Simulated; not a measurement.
# HF/6-31G(d) (spherical functions) run of Si5H10 (SMILES [SiH2]1[SiH2][SiH2][SiH2][SiH2]1)

Aim: the vertical ionisation energy of Si5H10 at HF/6-31G* (spherical functions), from 2 runs. 

Program for the calculation: unnamed code.

37 further runs of the same task are left out: 6 that didn't finish, 31 set aside as unsound or not needed.

**1. The structure to begin with**

The species is Si5H10 (15 atoms), meant as a singlet with charge 0. As SMILES, `[SiH2]1[SiH2][SiH2][SiH2][SiH2]1`. Geometry: relaxed at PBE0-D4/def2-TZVP. This is one conformer, not always the lowest.

Bond lengths: Si1–Si2 2.341 Å, Si2–Si3 2.341 Å, Si3–Si4 2.346 Å, Si1–Si5 2.350 Å, Si4–Si5 2.358 Å, Si1–H6 1.491 Å, Si1–H7 1.489 Å, Si2–H8 1.488 Å, Si2–H9 1.491 Å, Si3–H10 1.489 Å, Si3–H11 1.491 Å, Si4–H12 1.490 Å, Si4–H13 1.489 Å, Si5–H14 1.489 Å, Si5–H15 1.490 Å. Some angles: Si1–Si2–Si3 100.9°, Si2–Si1–Si5 103.6°, Si2–Si3–Si4 102.6°, Si3–Si4–Si5 105.3°, Si1–Si5–Si4 105.6°, Si1–Si2–H8 114.0°, Si1–Si2–H9 109.3°, Si3–Si2–H8 114.3°, Si3–Si2–H9 109.1°, Si2–Si1–H6 108.2°.

**2. A single-point energy at HF/6-31G(d) (spherical functions)**

The input, job.yaml:

```yaml
crystal:
  periodic: [false, false, false]
  atoms:
    - {symbol: Si, position_ang: [-1.084060, 1.459050, 0.707660]}
    - {symbol: Si, position_ang: [-0.059090, -0.250640, 1.935200]}
    - {symbol: Si, position_ang: [1.685310, -0.847370, 0.493250]}
    - {symbol: Si, position_ang: [0.606660, -0.977730, -1.585910]}
    - {symbol: Si, position_ang: [-1.132210, 0.611030, -1.483210]}
    - {symbol: H, position_ang: [-0.194180, 2.654660, 0.740620]}
    - {symbol: H, position_ang: [-2.428560, 1.852980, 1.210560]}
    - {symbol: H, position_ang: [0.385250, 0.161940, 3.294480]}
    - {symbol: H, position_ang: [-1.000910, -1.399120, 2.063570]}
    - {symbol: H, position_ang: [2.395090, -2.100510, 0.869400]}
    - {symbol: H, position_ang: [2.671440, 0.270290, 0.461680]}
    - {symbol: H, position_ang: [0.014450, -2.335600, -1.746080]}
    - {symbol: H, position_ang: [1.530020, -0.729740, -2.727130]}
    - {symbol: H, position_ang: [-0.952370, 1.690690, -2.492650]}
    - {symbol: H, position_ang: [-2.436840, -0.059940, -1.741430]}
basis:
  gaussian: {orbitals: 6-31G_st_-spherical.json}
hamiltonian: {xc: hf}
accuracy: high
output: {orbitals: {seedname: orbitals}}
```

The basis set 6-31G* is read from a file made from the Basis Set Exchange's data (not shown).

Launch:

```bash
$ dft run job.yaml --threads 1 --pin off --max-ram 3480MiB --events-out events.jsonl --progress --plain --runs-dir runs
```

Standard output:

```text
Warning: RAYON_NUM_THREADS=1 ignored (pool sized by the plan → 1); use --threads N
Functional definition: HF
  name "HF"
  exchange = exact_x
  correlation = 0
2595 factors; integrals over basis functions are off by at most 5.3e-9 eV
mean field evaluation 1: about -39464.8304 eV, gradient 1.8e1 eV
mean field evaluation 2: about -39465.0253 eV, gradient 1.8e1 eV
mean field evaluation 4: about -39467.1580 eV, gradient 7.6e-1 eV
mean field evaluation 8: about -39467.1644 eV, gradient 4.3e-2 eV
mean field -39467.16446061 eV, -1450.3915421224 hartree, gradient 7.9e-8 eV, S^2 0.000000; 0 other end points of the search recorded, 0 dependent functions left out
reference -39467.16446061 eV, -1450.3915421224 hartree; 40, 40 occupied and 70, 70 virtual orbitals, 2595 factors
Total energy: -39467.16446061 eV, -1450.3915421224 hartree
```

It took 7.8 s on 1 thread of Arm Neoverse V2, shared host; peak memory 0.44 GiB.

**3. The doublet cation, same level**

The input, run.yaml:

```yaml
crystal:
  periodic: [false, false, false]
  atoms:
    - {symbol: Si, position_ang: [-1.084060, 1.459050, 0.707660]}
    - {symbol: Si, position_ang: [-0.059090, -0.250640, 1.935200]}
    - {symbol: Si, position_ang: [1.685310, -0.847370, 0.493250]}
    - {symbol: Si, position_ang: [0.606660, -0.977730, -1.585910]}
    - {symbol: Si, position_ang: [-1.132210, 0.611030, -1.483210]}
    - {symbol: H, position_ang: [-0.194180, 2.654660, 0.740620]}
    - {symbol: H, position_ang: [-2.428560, 1.852980, 1.210560]}
    - {symbol: H, position_ang: [0.385250, 0.161940, 3.294480]}
    - {symbol: H, position_ang: [-1.000910, -1.399120, 2.063570]}
    - {symbol: H, position_ang: [2.395090, -2.100510, 0.869400]}
    - {symbol: H, position_ang: [2.671440, 0.270290, 0.461680]}
    - {symbol: H, position_ang: [0.014450, -2.335600, -1.746080]}
    - {symbol: H, position_ang: [1.530020, -0.729740, -2.727130]}
    - {symbol: H, position_ang: [-0.952370, 1.690690, -2.492650]}
    - {symbol: H, position_ang: [-2.436840, -0.059940, -1.741430]}
basis:
  gaussian:
    orbitals: 6-31G_st_-spherical.json
total_charge: 1
magnetization:
  spin_polarized: true
  initial_magnetization: 1
hamiltonian:
  xc: hf
accuracy: high
output:
  orbitals: {seedname: orbitals}
```

The basis set 6-31G* is read from a file made from the Basis Set Exchange's data (not shown).

Launch:

```bash
$ dft run run.yaml --threads 1 --pin off --max-ram 3480MiB --events-out events.jsonl --progress --plain --runs-dir runs
```

Standard output, shortened:

```text
Warning: RAYON_NUM_THREADS=1 ignored (pool sized by the plan → 1); use --threads N
[... 2 set-up lines as earlier in the session ...]
[...]
2592 factors; integrals over basis functions are off by at most 5.3e-9 eV
[...]
mean field -39458.26665584 eV, -1450.0645538285 hartree, gradient 1.9e-8 eV, S^2 0.775319; 3 other end points of the search recorded, 0 dependent functions left out
reference -39458.26665584 eV, -1450.0645538285 hartree; 40, 39 occupied and 70, 71 virtual orbitals, 2592 factors
Total energy: -39458.26665584 eV, -1450.0645538285 hartree
```

Wall time 52 s (1 thread of Arm Neoverse V2, shared host); peak memory 0.66 GiB.

**4. Outcome**

Level: HF/6-31G* (spherical functions).

```
                                          quantity           value
                      singlet Si5H10: total energy  -1450.39154 Eh
                       singlet Si5H10: HOMO energy        -9.91 eV
                       singlet Si5H10: LUMO energy         2.47 eV
                     singlet Si5H10: HOMO–LUMO gap        12.38 eV
                      doublet cation: total energy  -1450.06455 Eh
doublet cation: HOMO energy (highest over α and β)       -14.24 eV
 doublet cation: LUMO energy (lowest over α and β)        -7.81 eV
                              doublet cation: ⟨S²⟩           0.775
vertical ionisation energy (to the doublet cation)        8.898 eV
```

The vertical ionisation energy comes to 8.90 eV (205 kcal/mol). The negative HOMO energy of the first species, 9.91 eV, lies 1.01 eV above that difference.
